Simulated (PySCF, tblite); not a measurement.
# C5H5Cl2Ge radical: geometry, infrared bands and EPR parameters

Aim: predict the infrared bands and EPR parameters of C5H5Cl2Ge radical (`[H]/[C]=[C]1\[GeH2][C@H](Cl)C=C1Cl`).

Computed with tblite 0.8.0 and PySCF 2.14.0, with density-fitted response routines of our own, on a single molecule in the gas phase. Atoms count from 0, in the outputs and in this text.

## 1. The starting structure

13 atoms, charge 0, multiplicity 2; geometry from: force field or distance geometry start.

Bonds of the start (Å): C0–C1 1.31, C1–Ge2 1.95, Ge2–C3 1.93, C3–Cl4 1.79, C3–C5 1.46, C5–C6 1.27, C6–Cl7 1.80, C6–C1 1.46, C0–H8 1.10, Ge2–H9 1.52, Ge2–H10 1.54, C3–H11 1.11, C5–H12 1.14.

## 2. Optimising the geometry with GFN2-xTB

What the job is given:

```
{"job": {"kind": "relax", "xc": "GFN2-xTB", "basis": "xTB"}, "charge": 0, "multiplicity": 2}
C     -0.372300     2.480800    -0.047100
C     -0.068000     1.213100    -0.163800
Ge    -1.279100    -0.300100    -0.388400
C      0.049200    -1.475200     0.365900
Cl    -0.348000    -1.621400     2.102400
C      1.254800    -0.699000     0.111500
C      1.229300     0.546900    -0.134700
Cl     2.716200     1.512100    -0.442900
H     -1.423500     2.817900    -0.083000
H     -1.558300    -0.612200    -1.851700
H     -2.530200    -0.139100     0.498800
H      0.075800    -2.469800    -0.134400
H      2.249700    -1.253600     0.149800
```

Run with:

```bash
OMP_NUM_THREADS=1 python probes_run.py task.json out
```

The driver reads the jobs from task.json and runs them one after another.

The program printed:

```text
step      E/eV     max force
  0    -656.01347    5.839
  1    -656.25682    3.672
  2    -656.41740    0.935
  3    -656.45103    0.749
  4    -656.47216    0.731
  5    -656.49589    0.365
  6    -656.51103    0.324
  7    -656.52418    0.313
  8    -656.53345    0.268
  9    -656.54520    0.304
 10    -656.55824    0.329
 11    -656.57011    0.319
 12    -656.57750    0.204
 13    -656.58157    0.159
 14    -656.58473    0.175
 15    -656.58793    0.167
 16    -656.59055    0.113
 17    -656.59246    0.101
 18    -656.59404    0.113
 19    -656.59588    0.139
 20    -656.59831    0.160
 21    -656.60110    0.158
 22    -656.60339    0.129
 23    -656.60483    0.092
 24    -656.60569    0.085
 25    -656.60634    0.077
 26    -656.60683    0.058
 27    -656.60715    0.039
 28    -656.60739    0.045
 29    -656.60760    0.040
 30    -656.60781    0.042
 31    -656.60800    0.029
 32    -656.60817    0.040
 33    -656.60836    0.048
 34    -656.60860    0.062
 35    -656.60887    0.056
 36    -656.60911    0.037
 37    -656.60930    0.043
 38    -656.60944    0.036
 39    -656.60959    0.041
 40    -656.60977    0.056
 41    -656.61005    0.071
 42    -656.61051    0.073
 43    -656.61115    0.082
 44    -656.61182    0.067
 45    -656.61230    0.050
 46    -656.61267    0.062
 47    -656.61318    0.062
 48    -656.61386    0.079
 49    -656.61451    0.065
 50    -656.61498    0.054
 51    -656.61530    0.056
 52    -656.61560    0.052
 53    -656.61590    0.047
 54    -656.61613    0.034
 55    -656.61630    0.038
 56    -656.61647    0.045
 57    -656.61673    0.052
 58    -656.61711    0.066
 59    -656.61753    0.052
 60    -656.61803    0.066
 61    -656.61858    0.070
 62    -656.61906    0.069
 63    -656.61940    0.044
 64    -656.61961    0.029
 65    -656.61972    0.024
 66    -656.61981    0.025
 67    -656.61990    0.026
 68    -656.61999    0.026
 69    -656.62005    0.019
 70    -656.62009    0.017
 71    -656.62012    0.013
 72    -656.62014    0.008
```

Hardware: 1 thread of Arm Neoverse V1, shared host.

Along the way: (not every step is listed)

```tsv
step	energy from step 0 (eV)	largest force (eV/Å)
0	0.0000	5.8387
1	-0.2433	3.6723
2	-0.4039	0.9354
3	-0.4376	0.7494
4	-0.4587	0.7310
5	-0.4824	0.3647
6	-0.4976	0.3236
7	-0.5107	0.3134
8	-0.5200	0.2676
13	-0.5681	0.1594
18	-0.5806	0.1129
23	-0.5914	0.0921
28	-0.5939	0.0447
33	-0.5949	0.0478
38	-0.5960	0.0363
43	-0.5977	0.0815
48	-0.6004	0.0787
53	-0.6024	0.0467
58	-0.6036	0.0661
63	-0.6059	0.0444
67	-0.6064	0.0259
68	-0.6065	0.0257
69	-0.6066	0.0190
70	-0.6066	0.0173
71	-0.6067	0.0134
72	-0.6067	0.0083
```

Close pairs (by a distance rule), those that changed most:

```tsv
bond	before (Å)	after (Å)	change (Å)
C1–Ge2	1.951	2.047	+0.096
C6–Cl7	1.799	1.721	-0.078
Ge2–C3	1.927	1.999	+0.072
C5–C6	1.270	1.336	+0.066
C5–H12	1.140	1.079	-0.060
C0–H8	1.105	1.064	-0.040
Ge2–H10	1.542	1.507	-0.035
C3–C5	1.456	1.482	+0.026
```

The next job starts from the end point, and lists it.

## 3. Vibrational analysis with GFN2-xTB

What the job is given:

```
{"job": {"kind": "ir", "xc": "GFN2-xTB", "basis": "xTB"}, "charge": 0, "multiplicity": 2}
C     -0.319811     2.511228    -0.327801
C     -0.073077     1.255554    -0.227820
Ge    -1.397236    -0.304446    -0.297537
C      0.082507    -1.538436     0.234842
Cl    -0.221694    -1.985774     1.956049
C      1.315644    -0.719501     0.159079
C      1.216563     0.599351    -0.030714
Cl     2.613843     1.603292    -0.071538
H     -1.158753     3.153835    -0.455376
H     -1.978741    -0.596178    -1.668963
H     -2.532498    -0.300388     0.694033
H      0.178007    -2.481933    -0.299430
H      2.270858    -1.196117     0.317448
```

The program printed:

```text
mode    cm-1     km/mol
  1      29.9      0.14
  2      89.5      0.77
  3     146.5      2.45
  4     208.1      0.30
  5     230.8      2.48
  6     244.3      0.50
  7     282.6      5.75
  8     317.1      6.01
  9     367.6     24.20
 10     462.3     10.62
 11     477.0     30.60
 12     491.5     24.57
 13     535.7      8.00
 14     570.1    133.26
 15     597.0     55.19
 16     669.1     15.01
 17     699.1     11.79
 18     716.3     14.87
 19     769.9    149.09
 20     803.5    119.11
 21     822.4     16.00
 22    1017.1     33.64
 23    1026.9      0.91
 24    1116.6     10.24
 25    1166.5     16.23
 26    1246.3      6.97
 27    1618.4     28.40
 28    1700.7     34.08
 29    1848.6    256.12
 30    1964.4    423.37
 31    2954.2      6.18
 32    3089.3      9.37
 33    3197.7      8.25
```

Which atoms move in the most intense modes:

```tsv
cm⁻¹	km/mol	atoms
570	133.3	H10 38 %, C1 20 %, H8 10 %
597	55.2	C3 43 %, H9 12 %
770	149.1	C5 19 %, C1 14 %, C6 13 %, H10 13 %
804	119.1	H10 32 %, H9 32 %, H12 12 %
1017	33.6	C6 51 %, C1 22 %, H12 11 %
1701	34.1	C1 54 %, C0 39 %
1849	256.1	H9 80 %, H10 18 %
1964	423.4	H10 80 %, H9 18 %
```

## 4. g tensor and hyperfine couplings: B3LYP/def2-TZVP-core+pcH-1

Settings changed since step 3:

```diff
@@ -1,2 +1,2 @@
-{"job": {"kind": "ir", "xc": "GFN2-xTB", "basis": "xTB"}, "charge": 0, "multiplicity": 2}
+{"job": {"kind": "epr", "basis": "pcH-1"}, "charge": 0, "multiplicity": 2}
 C     -0.319811     2.511228    -0.327801
```

Level: UKS B3LYP, def2-TZVP-core on Ge, pcH-1 on C Cl H, non-relativistic, mean-field spin-orbit, GIAO.

The program printed:

```text
UKS, coarse grid
  cycle   1  E = -3190.78706208  |g| = 1.35e+00
  cycle   2  E = -3190.72713475  |g| = 9.39e-01
  cycle   3  E = -3190.84710376  |g| = 4.15e-01
  cycle   4  E = -3190.88230109  |g| = 1.48e-01
  cycle   5  E = -3190.89381170  |g| = 2.08e-02
  cycle   6  E = -3190.89402262  |g| = 1.00e-02
  cycle   7  E = -3190.89407679  |g| = 4.83e-03
  cycle   8  E = -3190.89409611  |g| = 2.35e-03
  cycle   9  E = -3190.89410827  |g| = 1.21e-03
  cycle  10  E = -3190.89411207  |g| = 6.85e-04
UKS, final grid
  cycle   1  E = -3190.89410003  |g| = 6.54e-04
  cycle   2  E = -3190.89410021  |g| = 9.30e-04
  cycle   3  E = -3190.89410075  |g| = 2.58e-04
  cycle   4  E = -3190.89410090  |g| = 2.29e-04
  cycle   5  E = -3190.89410107  |g| = 9.41e-05
  cycle   6  E = -3190.89410109  |g| = 4.36e-05
  cycle   7  E = -3190.89410109  |g| = 2.24e-05
E = -3190.89410109 Eh   <S^2> = 0.7623 (exact 0.7500)
g shifts (ppm)      1          2          3
  rmc          -162       -162       -162
  gc              7         34        -22
  oz_so        -289       2183       5817
  total        -443       2056       5634
hyperfine (MHz)  atom isotope    a_iso     a_fc   dipolar eigenvalues
    0   13C     264.78     264.86    -79.26    -55.71    134.97
    1   13C     -35.85     -35.87    -17.33     -1.65     18.98
    2  73Ge     -51.11     -51.88    -14.20      6.87      7.34
    3   13C      10.73      10.69     -2.22     -1.89      4.10
    4  35Cl      -1.31      -1.28     -2.66      0.07      2.60
    5   13C      -6.92      -6.94     -8.42      3.47      4.95
    6   13C      80.58      80.62     -6.51      0.25      6.26
    7  35Cl       0.08       0.06     -2.63     -1.02      3.64
    8    1H      34.96      34.95    -30.80     -7.45     38.25
    9    1H       0.83       0.80     -2.49     -0.35      2.84
   10    1H       2.45       2.43     -2.49     -0.30      2.79
   11    1H       5.79       5.79     -1.49     -0.41      1.90
   12    1H       6.14       6.14     -1.14     -0.87      2.01
```

Run time: 4.4 min. Hardware: 1 thread of Arm Neoverse V1, shared host; peak memory 1.5 GiB.

Principal g values 2.00188, 2.00437, 2.00795; g(iso) = 2.00473, against 2.00232 for a free electron.

Hyperfine couplings, nucleus by nucleus at this fixed geometry (no averaging over rotations):

```tsv
nuclei	isotope	a(iso) (MHz)	a(iso) (G, at g = 2.0023)	largest dipolar term (MHz)
C0	13C	264.8	94.5	135.0
C6	13C	80.6	28.8	-6.5
Ge2	73Ge	-51.1	-18.2	-14.2
C1	13C	-35.9	-12.8	19.0
H8	1H	35.0	12.5	38.2
C3	13C	10.7	3.8	4.1
C5	13C	-6.9	-2.5	-8.4
H12	1H	6.1	2.2	2.0
H11	1H	5.8	2.1	1.9
H10	1H	2.5	0.9	2.8
Cl4	35Cl	-1.3	-0.5	-2.7
H9	1H	0.8	0.3	2.8
Cl7	35Cl	0.1	0.0	3.6
```

Mulliken spin populations:

C0 0.97; C1 -0.17; Ge2 0.14; C3 0.02; Cl4 0.00; C5 -0.05; C6 0.06; Cl7 0.01; H8 0.00; H9 0.00; H10 0.00; H11 0.00; H12 0.00

In first order the couplings over 0.8 MHz of 1H, 35Cl give 128 distinct lines over 19.3 G.

The fields below are evaluated on a grid from the run's orbitals.

ELF in a plane through or near 9 of the atoms.

Values, 10 rows by 14 columns:
```
0.00 0.00 0.00 0.00 0.00 0.00 0.00 0.00 0.00 0.00 0.00 0.00 0.00 0.00
0.00 0.00 0.00 0.00 0.00 0.00 0.09 0.51 0.40 0.12 0.01 0.00 0.00 0.00
0.00 0.00 0.00 0.00 0.23 0.27 0.08 0.87 0.43 0.87 0.26 0.00 0.00 0.00
0.00 0.00 0.00 0.01 0.92 1.00 0.40 0.72 0.69 0.34 0.06 0.10 0.00 0.00
0.00 0.00 0.00 0.01 0.06 0.73 0.37 0.48 0.77 0.72 0.89 0.60 0.04 0.00
0.00 0.00 0.00 0.03 0.57 0.84 0.69 0.52 0.40 0.79 0.86 0.97 0.18 0.00
0.00 0.00 0.00 0.02 0.06 0.43 0.20 0.68 0.36 0.04 0.58 0.92 0.05 0.00
0.00 0.00 0.00 0.00 0.00 0.03 0.41 0.62 0.26 0.01 0.00 0.00 0.00 0.00
0.00 0.00 0.00 0.00 0.00 0.00 0.06 0.12 0.03 0.00 0.00 0.00 0.00 0.00
0.00 0.00 0.00 0.00 0.00 0.00 0.00 0.00 0.00 0.00 0.00 0.00 0.00 0.00
```
The map spans 11.9 Å across and 11.0 Å up, centred on the molecule. Atoms in the plane (x, y in Å): C0 (2.5, 0.2), C1 (1.3, 0.2), Ge2 (0.0, -1.4), C3 (-1.5, -0.2), C5 (-1.0, 1.1), C6 (0.3, 1.3), Cl7 (1.0, 2.9), H8 (3.3, -0.5), H12 (-1.7, 2.0).

On the surface of density 0.002 e/bohr³ the electrostatic potential runs from -0.68 V near Cl4 to 1.48 V near Ge2.

The spin density lies nearest to C0 63 %; C1 8 % (beta excess); H8 8 %; Ge2 7 %.

## 5. Outcome

| quantity | value |
| --- | --- |
| strongest single infrared mode (GFN2-xTB) | 1964 cm⁻¹, 423 km/mol |
| zero-point energy (GFN2-xTB) | 45.0 kcal/mol |
| g(iso) (B3LYP) | 2.00473 |
| ⟨S²⟩ | 0.762 (exact 0.75) |
| largest a(iso) | 13C on C0, 264.8 MHz |
| potential on the surface of density 0.002 e/bohr³, 1st and 99th percentile | -0.68 V and 1.48 V |

Relaxing lowered the energy by 0.607 eV in 72 steps; the close pair that moved most is C1–Ge2, from 1.951 to 2.047 Å. No mode is imaginary among the 33: a minimum at this level. The strongest single mode, at 1964 cm⁻¹, moves mainly H10. GFN2-xTB is a fitted tight-binding method: band positions and strengths are rough. Its intensities can rank the bands wrongly. Most of the unpaired spin sits on C0 (0.97 e). The isotropic g lies 2.4 ppt above the free-electron value. The hyperfine terms hold no scalar relativity, which the heavier nuclei need. The conformer search found further structures of the same energy, which may be mirror or relabelled copies of this one.
